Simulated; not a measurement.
# Si2Se: a trial structure relaxed

Aim: relax Si2Se from this start, MgGa2 type (P6_3/mmc, No. 194), and see where it ends.

Computed with an electronic-structure code (DFT PBE, scalar-relativistic, plane waves, PAW, unless a step's input says otherwise).

## Step 1: The system as given

It takes space group P6_3/mmc (No. 194, hexagonal). The conventional cell has a = 4.371 Å, b = 4.371 Å, c = 7.027 Å, α = 90.00°, β = 90.00°, γ = 120.00°. Si (site symmetry 3m) has 4 Si at 2.62 to 2.81 Å and 3 Se at 2.89 Å as nearest neighbours. Around Se (site symmetry -6m2) lie 12 Si at 2.89 to 3.29 Å.

Coordinates:

```
Si Se
1.0
     4.37112    0.00000    0.00000
    -2.18556    3.78550    0.00000
     0.00000    0.00000    7.02720
Si Se
4 2
Cartesian
  0.0000 2.5237 3.1622
  2.1856 1.2618 6.6758
  0.0000 2.5237 0.3514
  2.1856 1.2618 3.8650
  0.0000 0.0000 1.7568
  0.0000 0.0000 5.2704
```

## Step 2: Quick check of gap, pressure and forces

Contents of input.yaml:

```yaml
crystal:
  lattice:
    - [4.3711168009, 0.0, 0.0]
    - [-2.1855584005, 3.7854981925, 0.0]
    - [0.0, 0.0, 7.027200649]
  atoms:
    - { symbol: Si, position: [0.3333333333, 0.6666666667, 0.45] }
    - { symbol: Si, position: [0.6666666667, 0.3333333333, 0.95] }
    - { symbol: Si, position: [0.3333333333, 0.6666666667, 0.05] }
    - { symbol: Si, position: [0.6666666667, 0.3333333333, 0.55] }
    - { symbol: Se, position: [0.0, 0.0, 0.25] }
    - { symbol: Se, position: [0.0, 0.0, 0.75] }
basis:
  ecutwfc: 420
kpoints:
  mp_grid: { grid: [6, 6, 4] }
hamiltonian:
  xc: pbe
scf:
  occupations: { method: gaussian, width: 0.1 }
  lower_state_search: "off"
output:
  forces: true
  stress: true
  eigenvalues: true
```

Command:

```bash
$ dft run input.yaml --threads 1 --pin off --max-ram 2560MiB --backend cpu --events-out ev --progress --plain --runs-dir out
```

The program printed, shortened:

```text
Warning: RAYON_NUM_THREADS=1 ignored (pool sized by the plan → 1); use --threads N
[...]
Pseudopotentials: kind: paw
Pseudopotential: Si, paw, valence charge 4, recommended cutoff 420 eV (normal), Si.paw
Pseudopotential: Se, paw, valence charge 16, recommended cutoff 420 eV (normal), Se.paw
Functional definition: PBE
[...]
Crystal: 6 atoms, lattice volume = 116.278 Å³
Basis set: ecut = 420 eV, 2297 PW (Γ), exchange–correlation on 60×60×96 points (8 copies of the dense FFT grid, shifted against one another)
Bands: 30, of which v1, the nominal top of the filled ones, is band 24 counted from 1 (23 counted from 0)
Symmetry: 24 space group operations
Space group: P63/mmc (ITA 194), of the structure as read, at distance tolerance 4.9e-5 Å
[...]
SCF converged after 7 iterations
Free energy (F): -13479.043241 eV
[...]
E sigma→0 (E₀):  -13479.031916 eV
Entropy (-TS):   -0.022650 eV (-3.775 meV/atom)
Fermi energy:    8.414065 eV
[...]
--- Forces (eV/Å), atoms counted from 1 ---
  atom   1  Si    -0.00000000    -0.00000000    -0.37415913
  atom   2  Si     0.00000000     0.00000000    -0.37415913
  atom   3  Si    -0.00000000    -0.00000000     0.37415913
  atom   4  Si     0.00000000     0.00000000     0.37415913
  atom   5  Se     0.00000000     0.00000000     0.00000000
  atom   6  Se    -0.00000000    -0.00000000     0.00000000
[...]
--- Stress (GPa, compression-positive) ---
       -8.381792      -0.000000       0.000000
       -0.000000      -8.381792       0.000000
        0.000000       0.000000      -0.581689
  P = ⅓ Tr σ = -5.7818 GPa (-57.818 kbar)
--- Band table (eV; the first three rows and the last of 21) ---
[...]
```

Run time: 3.7 s. Hardware: 1 thread of Arm Neoverse V2, shared host; peak memory 0.36 GiB.

Read-out: pressure -5.8 GPa, largest force 0.37 eV/Å, gap on this mesh none (metal). With stress or forces this large, a rough relaxation on a coarse mesh goes ahead of the careful one.

(Continued in part 2 of 3.)
